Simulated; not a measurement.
# CH7NSSi: geometry optimisation

Aim: relax CH7NSSi at this level.

The runs use an electronic-structure code; RKS PBE-D4/def2-SVP.

**1. Starting geometry**

SMILES `CS[SiH2]N`, 11 atoms, charge 0, spin multiplicity 1.

Atoms are counted from 1 here; the program's logs count them from 0.

Bond lengths: C1–S2 1.838 Å, C1–H5 1.108 Å, C1–H6 1.108 Å, C1–H7 1.107 Å, S2–Si3 2.166 Å, Si3–N4 1.742 Å, Si3–H8 1.501 Å, Si3–H9 1.506 Å, N4–H10 1.023 Å, N4–H11 1.022 Å. Angles: S2–C1–H5 110.8°, S2–C1–H6 111.4°, S2–C1–H7 107.3°, H5–C1–H6 109.6°, H5–C1–H7 108.7°, H6–C1–H7 108.9°, C1–S2–Si3 98.9°, S2–Si3–N4 116.6°, S2–Si3–H8 102.5°, S2–Si3–H9 110.6°, N4–Si3–H8 110.7°, N4–Si3–H9 104.5°, H8–Si3–H9 112.1°, Si3–N4–H10 119.8°, Si3–N4–H11 118.6°, H10–N4–H11 110.7°.

As a file:

```xyz
11
charge 0, multiplicity 1
C    -0.7890    1.6509   -0.2775
S    -1.4658    0.3111    0.7835
Si    0.2859   -0.9596    0.8752
N     0.9112   -1.5391   -0.6442
H    -0.3030    1.2310   -1.1808
H    -0.0636    2.2792    0.2770
H    -1.6408    2.2823   -0.5942
H    -0.1860   -2.1027    1.7262
H     1.4411   -0.2257    1.5024
H     0.2912   -2.0258   -1.2969
H     1.5841   -0.9587   -1.1501
```

**2. Relaxation**

Input file input.yaml:

```yaml
crystal:
  periodic: [false, false, false]
  atoms:
    - { symbol: C, position_ang: [-0.789011, 1.650893, -0.277526] }
    - { symbol: S, position_ang: [-1.465849, 0.311109, 0.783518] }
    - { symbol: Si, position_ang: [0.28587, -0.959552, 0.875225] }
    - { symbol: "N", position_ang: [0.911179, -1.539052, -0.644231] }
    - { symbol: H, position_ang: [-0.303014, 1.230964, -1.180847] }
    - { symbol: H, position_ang: [-0.063618, 2.279246, 0.277017] }
    - { symbol: H, position_ang: [-1.640795, 2.282255, -0.594229] }
    - { symbol: H, position_ang: [-0.186018, -2.102705, 1.726189] }
    - { symbol: H, position_ang: [1.441149, -0.225688, 1.502447] }
    - { symbol: H, position_ang: [0.291249, -2.025763, -1.29689] }
    - { symbol: H, position_ang: [1.584057, -0.958707, -1.150072] }
basis:
  gaussian: { orbitals: def2-SVP }
hamiltonian:
  xc: pbe
  dispersion: d4
output:
  forces: true
relax:
  f_tol: 0.003
  max_steps: 120
```

The run is started by

```sh
> dft run input.yaml --threads 1 --pin off --max-ram 2560MiB --backend cpu --events-out ev --progress --plain --runs-dir out
```

The log of the run:

```text
Warning: RAYON_NUM_THREADS=1 ignored (pool sized by the plan → 1); use --threads N
The last accepted step is kept in <dir> (removed where the run ends without a failure and the disk answers)
Engine: dft, aarch64-unknown-linux-gnu
Functional definition: PBE
  parameter kappa = 0.804
  parameter beta = 0.06672455060314922
  exchange = pbe_x(kappa = kappa, mu = beta*pi^2/3)
  correlation = pbe_c(beta = beta)
1137 factors; their error is unknown
mean field evaluation 1: about -21323.9955 eV, gradient 7.2e1 eV
mean field evaluation 2: about -21286.9060 eV, gradient 1.3e2 eV
mean field evaluation 4: about -21334.9979 eV, gradient 1.1e1 eV
mean field evaluation 8: about -21335.3251 eV, gradient 2.0e-1 eV
mean field evaluation 16: about -21335.2535 eV, gradient 1.8e-4 eV
mean field -21335.25346842 eV, -784.0561034102 hartree, gradient 6.7e-5 eV, S^2 0.000000; 0 other end points of the search recorded, 0 dependent functions left out
the calculation of the forces begins
reference -21335.25350424 eV, -784.0561047264 hartree; 25, 25 occupied and 74, 74 virtual orbitals, 1137 factors
relax step   1: F+E_penalty+E_count = -21335.49142093 eV  Δ(F+E_penalty+E_count) = +0.000e0 eV  max|allowed force component| = 2.126e-2 eV/Å  Δτ_max = 0.0000 Å  (27 SCF iters, accepted)
these checks for a lower state are left out or cut short: starts, cluster_reference, orbital_swaps, neighbouring_geometries, increment
1137 factors; their error is unknown
mean field -21335.25352371 eV, -784.0561054422 hartree, gradient 6.9e-6 eV, S^2 0.000000; 0 other end points of the search recorded, 0 dependent functions left out
the calculation of the forces begins
reference -21335.25355954 eV, -784.0561067589 hartree; 25, 25 occupied and 74, 74 virtual orbitals, 1137 factors
relax step   2: F+E_penalty+E_count = -21335.49147303 eV  Δ(F+E_penalty+E_count) = -5.209e-5 eV  max|allowed force component| = 1.743e-2 eV/Å  Δτ_max = 0.0044 Å  (24 SCF iters, accepted)
these checks for a lower state are left out or cut short: starts, cluster_reference, orbital_swaps, neighbouring_geometries, increment
1137 factors; their error is unknown
mean field -21335.25352132 eV, -784.0561053542 hartree, gradient 7.3e-6 eV, S^2 0.000000; 0 other end points of the search recorded, 0 dependent functions left out
the calculation of the forces begins
reference -21335.25355714 eV, -784.0561066707 hartree; 25, 25 occupied and 74, 74 virtual orbitals, 1137 factors
relax step   3: F+E_penalty+E_count = -21335.49150348 eV  Δ(F+E_penalty+E_count) = -3.045e-5 eV  max|allowed force component| = 1.237e-2 eV/Å  Δτ_max = 0.0020 Å  (22 SCF iters, accepted)
these checks for a lower state are left out or cut short: starts, cluster_reference, orbital_swaps, neighbouring_geometries, increment
1137 factors; their error is unknown
mean field evaluation 32: about -21335.2534 eV, gradient 1.3e-1 eV
mean field -21335.25349411 eV, -784.0561043544 hartree, gradient 1.8e-5 eV, S^2 0.000000; 0 other end points of the search recorded, 0 dependent functions left out
the calculation of the forces begins
reference -21335.25352994 eV, -784.0561056709 hartree; 25, 25 occupied and 74, 74 virtual orbitals, 1137 factors
relax step   4: F+E_penalty+E_count = -21335.49152472 eV  Δ(F+E_penalty+E_count) = -2.124e-5 eV  max|allowed force component| = 9.335e-3 eV/Å  Δτ_max = 0.0029 Å  (23 SCF iters, accepted)
these checks for a lower state are left out or cut short: starts, cluster_reference, orbital_swaps, neighbouring_geometries, increment
1137 factors; their error is unknown
mean field -21335.25347326 eV, -784.0561035883 hartree, gradient 5.6e-6 eV, S^2 0.000000; 0 other end points of the search recorded, 0 dependent functions left out
the calculation of the forces begins
reference -21335.25350909 eV, -784.0561049048 hartree; 25, 25 occupied and 74, 74 virtual orbitals, 1137 factors
relax step   5: F+E_penalty+E_count = -21335.49154222 eV  Δ(F+E_penalty+E_count) = -1.750e-5 eV  max|allowed force component| = 5.644e-3 eV/Å  Δτ_max = 0.0040 Å  (24 SCF iters, accepted)
these checks for a lower state are left out or cut short: starts, cluster_reference, orbital_swaps, neighbouring_geometries, increment
1137 factors; their error is unknown
mean field -21335.25348129 eV, -784.0561038833 hartree, gradient 1.7e-5 eV, S^2 0.000000; 0 other end points of the search recorded, 0 dependent functions left out
the calculation of the forces begins
reference -21335.25351714 eV, -784.0561052007 hartree; 25, 25 occupied and 74, 74 virtual orbitals, 1137 factors
relax step   6: F+E_penalty+E_count = -21335.49153205 eV  Δ(F+E_penalty+E_count) = +1.016e-5 eV  max|allowed force component| = 2.241e-2 eV/Å  Δτ_max = 0.0062 Å  (30 SCF iters, rejected (line search))
these checks for a lower state are left out or cut short: starts, cluster_reference, orbital_swaps, neighbouring_geometries, increment
1137 factors; their error is unknown
mean field -21335.25348434 eV, -784.0561039951 hartree, gradient 5.5e-6 eV, S^2 0.000000; 0 other end points of the search recorded, 0 dependent functions left out
the calculation of the forces begins
reference -21335.25352017 eV, -784.0561053120 hartree; 25, 25 occupied and 74, 74 virtual orbitals, 1137 factors
relax step   7: F+E_penalty+E_count = -21335.49155519 eV  Δ(F+E_penalty+E_count) = -1.298e-5 eV  max|allowed force component| = 2.168e-3 eV/Å  Δτ_max = 0.0030 Å  (23 SCF iters, accepted)
1137 factors; their error is unknown
mean field evaluation 64: about -21335.3247 eV, gradient 2.0e-1 eV
mean field -21335.25348434 eV, -784.0561039951 hartree, gradient 8.7e-6 eV, S^2 0.000000; 1 other end points of the search recorded, 0 dependent functions left out
the calculation of the forces begins
reference -21335.25352017 eV, -784.0561053120 hartree; 25, 25 occupied and 74, 74 virtual orbitals, 1137 factors
Total energy: -21335.49159103 eV, -784.0648542547 hartree
Atom 0 at    -0.790254     1.651043    -0.277585 Å, force    -0.000108     0.000732    -0.000231 eV/Å
Atom 1 at    -1.466115     0.311157     0.782953 Å, force    -0.000901     0.000357     0.000904 eV/Å
Atom 2 at     0.285432    -0.958510     0.875793 Å, force    -0.000223    -0.001454     0.000048 eV/Å
Atom 3 at     0.905533    -1.534157    -0.645597 Å, force    -0.000259     0.000968     0.002168 eV/Å
Atom 4 at    -0.303311     1.230882    -1.179947 Å, force     0.000320    -0.000361    -0.000306 eV/Å
Atom 5 at    -0.065478     2.279417     0.277229 Å, force     0.000101     0.000527     0.000090 eV/Å
Atom 6 at    -1.642086     2.281676    -0.594626 Å, force    -0.000416     0.000293    -0.000553 eV/Å
Atom 7 at    -0.183841    -2.101867     1.728135 Å, force     0.000524    -0.000329    -0.000049 eV/Å
Atom 8 at     1.442897    -0.227307     1.501302 Å, force     0.000442    -0.000149    -0.000043 eV/Å
Atom 9 at     0.288931    -2.021543    -1.300654 Å, force     0.000537     0.000239    -0.001180 eV/Å
Atom 10 at     1.593491    -0.967789    -1.146402 Å, force    -0.000016    -0.000823    -0.000849 eV/Å
Dipole moment:     0.228321     0.119958    -0.446880 e Å
```

Run time: 23 s. Hardware: 1 thread of Arm Neoverse V2, shared host; peak memory 0.15 GiB.

The steps of the relaxation:

```csv
step,energy from step 1 (eV),largest force component (eV/Å)
1,0.0000,0.0213
2,-0.0001,0.0174
3,-0.0001,0.0124
4,-0.0001,0.0093
5,-0.0001,0.0056
6,-0.0001,0.0224
7,-0.0001,0.0022
```

Bond lengths before and after, largest changes first:

```csv
bond,before (Å),after (Å),change (Å)
Si3–N4,1.742,1.741,-0.001
S2–Si3,2.166,2.165,-0.001
C1–S2,1.838,1.838,-0.001
Si3–H9,1.506,1.505,-0.000
C1–H7,1.107,1.106,-0.000
N4–H11,1.022,1.022,-0.000
C1–H5,1.108,1.108,-0.000
C1–H6,1.108,1.108,-0.000
```

**3. Summary of results**

| quantity | value |
| --- | --- |
| energy gained | 0.0001 eV |
| root mean square move | 0.005 Å |
| dipole moment | 2.48 D |

Bond lengths: C1–S2 1.838 Å, C1–H5 1.108 Å, C1–H6 1.108 Å, C1–H7 1.106 Å, S2–Si3 2.165 Å, Si3–N4 1.741 Å, Si3–H8 1.501 Å, Si3–H9 1.505 Å, N4–H10 1.023 Å, N4–H11 1.022 Å. Angles: S2–C1–H5 110.8°, S2–C1–H6 111.4°, S2–C1–H7 107.3°, H5–C1–H6 109.6°, H5–C1–H7 108.7°, H6–C1–H7 108.9°, C1–S2–Si3 98.9°, S2–Si3–N4 116.4°, S2–Si3–H8 102.6°, S2–Si3–H9 110.8°, N4–Si3–H8 110.8°, N4–Si3–H9 104.5°, H8–Si3–H9 112.0°, Si3–N4–H10 120.2°, Si3–N4–H11 119.0°, H10–N4–H11 110.8°. No frequencies were computed here.
